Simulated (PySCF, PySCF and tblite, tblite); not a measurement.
# C5H6F2: a scan of ring puckering, part 2 of 4

PySCF and tblite. Atoms count from 0. The steps go on from the part before.

### Step 10. Shieldings, coordinate held at 32.7: PBE0/pcSseg-1

What the job is given:

```
{"job": {"kind": "nmr", "xc": "PBE0", "basis": "pcSseg-1", "every": 1, "pop": false}, "charge": 0, "multiplicity": 1}
C     -1.877699    -0.061097    -0.115703
C     -0.422563     0.140187    -0.024126
C      0.455072     1.157704    -0.039192
C      1.564371     0.236068     0.405053
F      1.517370    -0.016184     1.749586
C      0.765491    -0.790514    -0.425465
F      0.781432    -2.099551    -0.009214
H     -2.405652     0.853430     0.142886
H     -2.176859    -0.857518     0.564564
H     -2.154236    -0.369791    -1.124225
H      0.347083     2.217445     0.105148
H      2.616460     0.423289     0.161714
H      0.990662    -0.793897    -1.488355
```

The log of the run:

```text
coarse grid: 11328 points
cycle   1  E = -393.1497094092  dE =  1.043e+00  |g| = 6.544e-01  |ddm| = 3.249e+00
cycle   2  E = -393.0866332393  dE =  6.308e-02  |g| = 9.488e-01  |ddm| = 1.361e+00
cycle   3  E = -393.2223977847  dE = -1.358e-01  |g| = 7.987e-02  |ddm| = 8.838e-01
cycle   4  E = -393.2235869563  dE = -1.189e-03  |g| = 3.042e-02  |ddm| = 1.175e-01
cycle   5  E = -393.2238074273  dE = -2.205e-04  |g| = 5.697e-03  |ddm| = 4.320e-02
cycle   6  E = -393.2238140418  dE = -6.614e-06  |g| = 2.443e-03  |ddm| = 8.047e-03
final grid: 111480 points
cycle   7  E = -393.2794522543  dE = -3.932e-05  |g| = 8.194e-03  |ddm| = 3.665e-02
cycle   8  E = -393.2794402421  dE =  1.201e-05  |g| = 1.175e-02  |ddm| = 2.133e-02
cycle   9  E = -393.2794670787  dE = -2.684e-05  |g| = 1.251e-03  |ddm| = 1.230e-02
cycle  10  E = -393.2794673780  dE = -2.993e-07  |g| = 3.203e-04  |ddm| = 1.339e-03
cycle  11  E = -393.2794673949  dE = -1.695e-08  |g| = 1.853e-04  |ddm| = 4.318e-04
cycle  12  E = -393.2794674028  dE = -7.854e-09  |g| = 2.578e-05  |ddm| = 1.686e-04
cycle  13  E = -393.2794674029  dE = -1.345e-10  |g| = 1.011e-05  |ddm| = 3.074e-05
converged SCF energy = -393.2794674029

GIAO shielding tensors (ppm)
atom      isotropic    diamagn.    paramagn.     s11        s22        s33       span
  0 C      167.956     245.335     -77.379    148.682    168.445    186.740     38.058
  1 C       -0.873     260.567    -261.440   -124.949     -7.935    130.265    255.215
  2 C       49.991     253.606    -203.615    -57.677     47.984    159.666    217.344
  3 C       99.004     242.814    -143.810     61.885     90.451    144.677     82.792
  4 F      335.303     474.233    -138.930    203.901    380.014    421.994    218.092
  5 C       96.882     240.690    -143.808     65.886     84.660    140.099     74.213
  6 F      355.923     471.118    -115.195    299.407    351.812    416.551    117.145
  7 H       29.234      27.928       1.306     25.465     27.840     34.395      8.930
  8 H       29.216      28.050       1.167     25.340     27.994     34.316      8.976
  9 H       29.472      27.777       1.695     25.678     27.279     35.460      9.782
 10 H       25.470      32.081      -6.610     23.308     25.706     27.397      4.089
 11 H       25.813      28.909      -3.095     22.738     25.325     29.377      6.639
 12 H       26.703      29.642      -2.939     21.552     27.557     31.001      9.449
```

Run time: 21 s. Hardware: 1 thread of Arm Neoverse N1, shared host; peak memory 0.73 GiB.

In short: HOMO -7.76 eV, LUMO -0.76 eV; dipole 3.11 D.

### Step 11. Shieldings, coordinate held at -26.6: PBE0/pcSseg-1

What the job is given:

```
{"job": {"kind": "nmr", "xc": "PBE0", "basis": "pcSseg-1", "every": 1, "pop": false}, "charge": 0, "multiplicity": 1}
C     -1.844087     0.049210    -0.490876
C     -0.425155     0.154511    -0.097368
C      0.313582     0.911369     0.726825
C      1.589249     0.319075     0.189005
F      2.647960     0.108526     1.037642
C      0.697456    -0.906507    -0.135188
F      0.595412    -1.777267     0.909342
H     -2.378092     0.962263    -0.240462
H     -2.311390    -0.791468     0.022423
H     -1.921649    -0.131535    -1.562518
H      0.140696     1.824176     1.266391
H      1.995470     0.820165    -0.690964
H      0.901483    -1.502949    -1.031581
```

The log of the run:

```text
coarse grid: 11328 points
cycle   1  E = -393.1607827358  dE =  1.037e+00  |g| = 6.469e-01  |ddm| = 3.258e+00
cycle   2  E = -393.1003026113  dE =  6.048e-02  |g| = 9.328e-01  |ddm| = 1.394e+00
cycle   3  E = -393.2317546854  dE = -1.315e-01  |g| = 7.987e-02  |ddm| = 9.262e-01
cycle   4  E = -393.2329206453  dE = -1.166e-03  |g| = 3.125e-02  |ddm| = 1.277e-01
cycle   5  E = -393.2331434083  dE = -2.228e-04  |g| = 9.256e-03  |ddm| = 4.573e-02
cycle   6  E = -393.2331598578  dE = -1.645e-05  |g| = 4.308e-03  |ddm| = 1.117e-02
cycle   7  E = -393.2331641750  dE = -4.317e-06  |g| = 8.575e-04  |ddm| = 4.319e-03
final grid: 111480 points
cycle   8  E = -393.2888752027  dE = -3.901e-05  |g| = 8.240e-03  |ddm| = 3.392e-02
cycle   9  E = -393.2888649467  dE =  1.026e-05  |g| = 1.149e-02  |ddm| = 2.105e-02
cycle  10  E = -393.2888903935  dE = -2.545e-05  |g| = 1.262e-03  |ddm| = 1.207e-02
cycle  11  E = -393.2888906762  dE = -2.827e-07  |g| = 1.747e-04  |ddm| = 1.197e-03
cycle  12  E = -393.2888906811  dE = -4.891e-09  |g| = 5.658e-05  |ddm| = 1.866e-04
cycle  13  E = -393.2888906817  dE = -5.870e-10  |g| = 2.864e-05  |ddm| = 7.663e-05
converged SCF energy = -393.2888906817

GIAO shielding tensors (ppm)
atom      isotropic    diamagn.    paramagn.     s11        s22        s33       span
  0 C      170.867     245.395     -74.528    156.456    169.018    187.127     30.670
  1 C       27.490     260.042    -232.552    -90.980     16.812    156.639    247.619
  2 C       29.505     252.582    -223.077    -79.647     33.874    134.289    213.936
  3 C      100.912     246.051    -145.139     68.187     84.087    150.460     82.273
  4 F      360.865     467.417    -106.553    306.327    354.483    421.785    115.458
  5 C       91.751     241.195    -149.443     58.660     89.692    126.902     68.242
  6 F      364.983     472.896    -107.913    261.794    379.796    453.359    191.565
  7 H       29.537      28.099       1.438     25.451     28.122     35.038      9.587
  8 H       29.329      27.782       1.547     24.984     27.910     35.094     10.110
  9 H       29.921      28.129       1.792     25.979     27.960     35.825      9.847
 10 H       24.617      32.112      -7.495     22.633     24.717     26.500      3.867
 11 H       26.645      30.105      -3.460     21.498     27.902     30.536      9.037
 12 H       26.030      29.630      -3.599     23.873     25.543     28.675      4.803
```

Run time: 20 s. Hardware: 1 thread of Arm Neoverse N1, shared host; peak memory 0.72 GiB.

In short: HOMO -7.77 eV, LUMO -0.60 eV; dipole 3.54 D.

### Step 12. Shieldings, coordinate held at -13.8: PBE0/pcSseg-1

What the job is given:

```
{"job": {"kind": "nmr", "xc": "PBE0", "basis": "pcSseg-1", "every": 1, "pop": false}, "charge": 0, "multiplicity": 1}
C     -1.863015     0.012710    -0.421101
C     -0.435263     0.140997    -0.067801
C      0.328720     1.013287     0.597155
C      1.608194     0.302824     0.246459
F      2.500862     0.036517     1.248372
C      0.690275    -0.876488    -0.192972
F      0.610375    -1.872055     0.738953
H     -2.399562     0.925993    -0.178898
H     -2.304636    -0.820781     0.124733
H     -1.966320    -0.197769    -1.485030
H      0.161132     1.971778     1.049734
H      2.179695     0.751363    -0.571405
H      0.893193    -1.356989    -1.156716
```

The log of the run:

```text
coarse grid: 11328 points
cycle   1  E = -393.1755617300  dE =  1.031e+00  |g| = 6.431e-01  |ddm| = 3.251e+00
cycle   2  E = -393.1176144130  dE =  5.795e-02  |g| = 9.209e-01  |ddm| = 1.319e+00
cycle   3  E = -393.2459871395  dE = -1.284e-01  |g| = 8.075e-02  |ddm| = 8.676e-01
cycle   4  E = -393.2471850525  dE = -1.198e-03  |g| = 3.004e-02  |ddm| = 1.128e-01
cycle   5  E = -393.2473980843  dE = -2.130e-04  |g| = 6.397e-03  |ddm| = 4.093e-02
cycle   6  E = -393.2474059561  dE = -7.872e-06  |g| = 2.946e-03  |ddm| = 8.193e-03
final grid: 111480 points
cycle   7  E = -393.3024834815  dE = -3.249e-05  |g| = 8.855e-03  |ddm| = 3.477e-02
cycle   8  E = -393.3024601935  dE =  2.329e-05  |g| = 1.375e-02  |ddm| = 2.183e-02
cycle   9  E = -393.3025016921  dE = -4.150e-05  |g| = 1.494e-03  |ddm| = 1.316e-02
cycle  10  E = -393.3025022135  dE = -5.215e-07  |g| = 3.086e-04  |ddm| = 1.508e-03
cycle  11  E = -393.3025022309  dE = -1.738e-08  |g| = 1.632e-04  |ddm| = 4.521e-04
cycle  12  E = -393.3025022356  dE = -4.695e-09  |g| = 1.729e-05  |ddm| = 1.300e-04
cycle  13  E = -393.3025022357  dE = -5.366e-11  |g| = 7.775e-06  |ddm| = 2.291e-05
converged SCF energy = -393.3025022357

GIAO shielding tensors (ppm)
atom      isotropic    diamagn.    paramagn.     s11        s22        s33       span
  0 C      170.986     245.507     -74.521    156.092    169.668    187.198     31.107
  1 C       28.408     260.641    -232.233    -89.609     23.326    151.507    241.116
  2 C       34.431     251.693    -217.261    -70.406     39.202    134.498    204.904
  3 C       98.546     246.987    -148.441     65.753     83.946    145.939     80.186
  4 F      374.059     467.453     -93.394    330.772    373.660    417.745     86.974
  5 C       90.854     240.789    -149.935     58.493     88.216    125.853     67.360
  6 F      389.297     471.925     -82.628    331.391    388.891    447.610    116.220
  7 H       29.629      28.174       1.455     25.622     28.177     35.087      9.465
  8 H       29.409      27.789       1.619     25.124     28.083     35.018      9.894
  9 H       30.014      28.116       1.898     26.062     27.973     36.008      9.945
 10 H       24.867      32.372      -7.505     22.926     24.917     26.758      3.832
 11 H       26.550      29.853      -3.304     22.344     27.350     29.955      7.611
 12 H       26.167      29.586      -3.419     23.889     25.904     28.709      4.820
```

Run time: 20 s. Hardware: 1 thread of Arm Neoverse N1, shared host; peak memory 0.72 GiB.

In short: HOMO -7.89 eV, LUMO -0.37 eV; dipole 3.49 D.

### Step 13. Shieldings, coordinate held at 0.1: PBE0/pcSseg-1

What the job is given:

```
{"job": {"kind": "nmr", "xc": "PBE0", "basis": "pcSseg-1", "every": 1, "pop": false}, "charge": 0, "multiplicity": 1}
C     -1.880731    -0.021639    -0.326121
C     -0.438399     0.137951    -0.052042
C      0.358365     1.101426     0.416256
C      1.619743     0.286659     0.298538
F      2.246180    -0.010458     1.477333
C      0.697364    -0.845627    -0.253329
F      0.644987    -1.977039     0.510186
H     -2.421372     0.885411    -0.069706
H     -2.275002    -0.853749     0.256732
H     -2.038364    -0.252302    -1.379360
H      0.205261     2.108997     0.751464
H      2.393973     0.647919    -0.387462
H      0.902445    -1.163294    -1.281771
```

The log of the run:

```text
coarse grid: 11328 points
cycle   1  E = -393.1780669260  dE =  1.024e+00  |g| = 6.428e-01  |ddm| = 3.270e+00
cycle   2  E = -393.1202675579  dE =  5.780e-02  |g| = 9.200e-01  |ddm| = 1.195e+00
cycle   3  E = -393.2486044092  dE = -1.283e-01  |g| = 8.135e-02  |ddm| = 7.603e-01
cycle   4  E = -393.2498184617  dE = -1.214e-03  |g| = 3.003e-02  |ddm| = 8.970e-02
cycle   5  E = -393.2500328258  dE = -2.144e-04  |g| = 5.756e-03  |ddm| = 3.670e-02
cycle   6  E = -393.2500398291  dE = -7.003e-06  |g| = 2.151e-03  |ddm| = 6.922e-03
final grid: 111480 points
cycle   7  E = -393.3063912099  dE = -3.927e-05  |g| = 8.027e-03  |ddm| = 3.376e-02
cycle   8  E = -393.3063783377  dE =  1.287e-05  |g| = 1.165e-02  |ddm| = 1.711e-02
cycle   9  E = -393.3064056475  dE = -2.731e-05  |g| = 1.253e-03  |ddm| = 9.643e-03
cycle  10  E = -393.3064059695  dE = -3.220e-07  |g| = 2.861e-04  |ddm| = 1.218e-03
cycle  11  E = -393.3064059844  dE = -1.491e-08  |g| = 1.577e-04  |ddm| = 4.077e-04
cycle  12  E = -393.3064059897  dE = -5.288e-09  |g| = 1.879e-05  |ddm| = 1.433e-04
cycle  13  E = -393.3064059897  dE = -6.492e-11  |g| = 8.193e-06  |ddm| = 2.162e-05
converged SCF energy = -393.3064059897

GIAO shielding tensors (ppm)
atom      isotropic    diamagn.    paramagn.     s11        s22        s33       span
  0 C      170.592     245.477     -74.885    154.921    169.830    187.027     32.106
  1 C       21.585     261.110    -239.524    -95.241     18.444    141.553    236.794
  2 C       41.802     251.288    -209.486    -62.249     46.688    140.969    203.218
  3 C       95.220     246.274    -151.054     61.768     85.252    138.641     76.873
  4 F      386.755     468.721     -81.965    360.566    392.456    407.244     46.679
  5 C       91.910     241.605    -149.695     59.660     86.371    129.699     70.039
  6 F      394.246     470.917     -76.671    367.844    403.908    410.986     43.142
  7 H       29.634      28.188       1.445     25.761     28.132     35.008      9.247
  8 H       29.408      27.884       1.523     25.222     28.204     34.797      9.575
  9 H       29.970      27.991       1.978     26.062     27.842     36.005      9.943
 10 H       25.192      32.573      -7.381     23.149     25.233     27.194      4.044
 11 H       26.268      29.118      -2.851     22.787     26.763     29.253      6.466
 12 H       26.362      29.550      -3.188     23.716     26.325     29.044      5.329
```

It took 20 s on 1 thread of Arm Neoverse N1, shared host; peak memory 0.72 GiB.

In short: HOMO -7.94 eV, LUMO -0.28 eV; dipole 3.41 D.

### Step 14. Shieldings, coordinate held at 13.9: PBE0/pcSseg-1

What the job is given:

```
{"job": {"kind": "nmr", "xc": "PBE0", "basis": "pcSseg-1", "every": 1, "pop": false}, "charge": 0, "multiplicity": 1}
C     -1.885824    -0.046854    -0.232622
C     -0.434078     0.135010    -0.040397
C      0.396443     1.150654     0.218150
C      1.611799     0.268607     0.341226
F      1.934776    -0.021086     1.638937
C      0.714782    -0.820266    -0.318184
F      0.694530    -2.050242     0.278947
H     -2.422320     0.858286     0.039590
H     -2.234313    -0.875485     0.382898
H     -2.098428    -0.296443    -1.272333
H      0.262051     2.188705     0.452101
H      2.545854     0.538351    -0.163293
H      0.925667    -0.984593    -1.378484
```

The log of the run:

```text
coarse grid: 11328 points
cycle   1  E = -393.1745296032  dE =  1.030e+00  |g| = 6.455e-01  |ddm| = 3.243e+00
cycle   2  E = -393.1158915240  dE =  5.864e-02  |g| = 9.256e-01  |ddm| = 1.334e+00
cycle   3  E = -393.2456177528  dE = -1.297e-01  |g| = 8.114e-02  |ddm| = 8.664e-01
cycle   4  E = -393.2468284604  dE = -1.211e-03  |g| = 3.011e-02  |ddm| = 1.065e-01
cycle   5  E = -393.2470442948  dE = -2.158e-04  |g| = 5.590e-03  |ddm| = 3.953e-02
cycle   6  E = -393.2470510267  dE = -6.732e-06  |g| = 2.006e-03  |ddm| = 7.583e-03
final grid: 111480 points
cycle   7  E = -393.3030832655  dE = -3.942e-05  |g| = 7.770e-03  |ddm| = 3.062e-02
cycle   8  E = -393.3030735705  dE =  9.695e-06  |g| = 1.090e-02  |ddm| = 1.805e-02
cycle   9  E = -393.3030967208  dE = -2.315e-05  |g| = 1.145e-03  |ddm| = 1.021e-02
cycle  10  E = -393.3030969590  dE = -2.383e-07  |g| = 2.208e-04  |ddm| = 1.060e-03
cycle  11  E = -393.3030969665  dE = -7.416e-09  |g| = 1.109e-04  |ddm| = 2.787e-04
cycle  12  E = -393.3030969693  dE = -2.846e-09  |g| = 2.555e-05  |ddm| = 1.268e-04
cycle  13  E = -393.3030969694  dE = -1.380e-10  |g| = 9.391e-06  |ddm| = 2.787e-05
converged SCF energy = -393.3030969694

GIAO shielding tensors (ppm)
atom      isotropic    diamagn.    paramagn.     s11        s22        s33       span
  0 C      169.855     245.200     -75.345    153.093    169.669    186.803     33.710
  1 C       12.386     261.002    -248.616   -104.657      8.502    133.313    237.971
  2 C       48.251     252.398    -204.147    -57.155     51.535    150.373    207.527
  3 C       94.501     244.309    -149.808     60.244     87.090    136.168     75.925
  4 F      381.072     471.325     -90.252    321.671    394.433    427.112    105.441
  5 C       94.776     241.593    -146.817     62.989     84.826    136.512     73.523
  6 F      380.775     470.591     -89.815    344.141    384.152    414.032     69.891
  7 H       29.507      28.068       1.439     25.680     28.041     34.801      9.121
  8 H       29.348      27.950       1.398     25.296     28.172     34.575      9.280
  9 H       29.791      27.828       1.963     25.941     27.598     35.834      9.893
 10 H       25.443      32.432      -6.989     23.309     25.524     27.494      4.185
 11 H       25.996      28.881      -2.884     22.854     26.142     28.993      6.138
 12 H       26.593      29.633      -3.040     23.120     26.765     29.893      6.774
```

Run time: 21 s. Hardware: 1 thread of Arm Neoverse N1, shared host; peak memory 0.72 GiB.

This run: HOMO -7.91 eV, LUMO -0.39 eV; dipole 3.30 D.

### Step 15. Shieldings, coordinate held at 26.7: PBE0/pcSseg-1

What the job is given:

```
{"job": {"kind": "nmr", "xc": "PBE0", "basis": "pcSseg-1", "every": 1, "pop": false}, "charge": 0, "multiplicity": 1}
C     -1.881149    -0.060183    -0.150895
C     -0.425731     0.135793    -0.031466
C      0.436819     1.161325     0.036788
C      1.584078     0.246300     0.382994
F      1.641540    -0.017307     1.724923
C      0.744071    -0.801325    -0.389671
F      0.748052    -2.089855     0.079292
H     -2.411376     0.850964     0.114479
H     -2.193678    -0.868768     0.508866
H     -2.140532    -0.348989    -1.169798
H      0.320144     2.215451     0.203823
H      2.610765     0.451948     0.061179
H      0.965164    -0.850233    -1.455055
```

The log of the run:

```text
coarse grid: 11328 points
cycle   1  E = -393.1617175402  dE =  1.038e+00  |g| = 6.508e-01  |ddm| = 3.243e+00
cycle   2  E = -393.1006955476  dE =  6.102e-02  |g| = 9.387e-01  |ddm| = 1.381e+00
cycle   3  E = -393.2337358856  dE = -1.330e-01  |g| = 8.029e-02  |ddm| = 9.012e-01
cycle   4  E = -393.2349308030  dE = -1.195e-03  |g| = 3.025e-02  |ddm| = 1.181e-01
cycle   5  E = -393.2351487463  dE = -2.179e-04  |g| = 5.623e-03  |ddm| = 4.263e-02
cycle   6  E = -393.2351553233  dE = -6.577e-06  |g| = 2.281e-03  |ddm| = 7.963e-03
final grid: 111480 points
cycle   7  E = -393.2902946157  dE = -3.769e-05  |g| = 8.034e-03  |ddm| = 3.159e-02
cycle   8  E = -393.2902838912  dE =  1.072e-05  |g| = 1.137e-02  |ddm| = 2.064e-02
cycle   9  E = -393.2903089113  dE = -2.502e-05  |g| = 1.177e-03  |ddm| = 1.184e-02
cycle  10  E = -393.2903091682  dE = -2.569e-07  |g| = 2.383e-04  |ddm| = 1.204e-03
cycle  11  E = -393.2903091758  dE = -7.555e-09  |g| = 1.461e-04  |ddm| = 3.117e-04
cycle  12  E = -393.2903091808  dE = -5.028e-09  |g| = 2.549e-05  |ddm| = 1.417e-04
cycle  13  E = -393.2903091809  dE = -1.370e-10  |g| = 9.309e-06  |ddm| = 2.970e-05
converged SCF energy = -393.2903091809

GIAO shielding tensors (ppm)
atom      isotropic    diamagn.    paramagn.     s11        s22        s33       span
  0 C      168.703     245.196     -76.493    150.385    169.003    186.720     36.335
  1 C        3.583     260.657    -257.074   -117.556     -2.194    130.500    248.057
  2 C       50.159     253.340    -203.181    -56.938     50.127    157.290    214.228
  3 C       97.025     243.299    -146.274     61.017     89.266    140.793     79.775
  4 F      352.558     473.522    -120.964    244.419    384.331    428.924    184.506
  5 C       96.552     240.937    -144.385     65.458     84.282    139.915     74.456
  6 F      363.946     470.916    -106.970    311.780    362.699    417.358    105.577
  7 H       29.324      27.964       1.360     25.527     27.912     34.533      9.005
  8 H       29.262      28.001       1.261     25.332     28.056     34.400      9.068
  9 H       29.578      27.767       1.810     25.764     27.373     35.596      9.832
 10 H       25.490      32.175      -6.685     23.332     25.667     27.471      4.139
 11 H       25.846      28.933      -3.087     22.794     25.548     29.197      6.403
 12 H       26.699      29.654      -2.955     22.123     27.292     30.682      8.559
```

Wall time 21 s (1 thread of Arm Neoverse N1, shared host); peak memory 0.72 GiB.

Key values: HOMO -7.81 eV, LUMO -0.62 eV; dipole 3.16 D.

(Continued in part 3 of 4.)
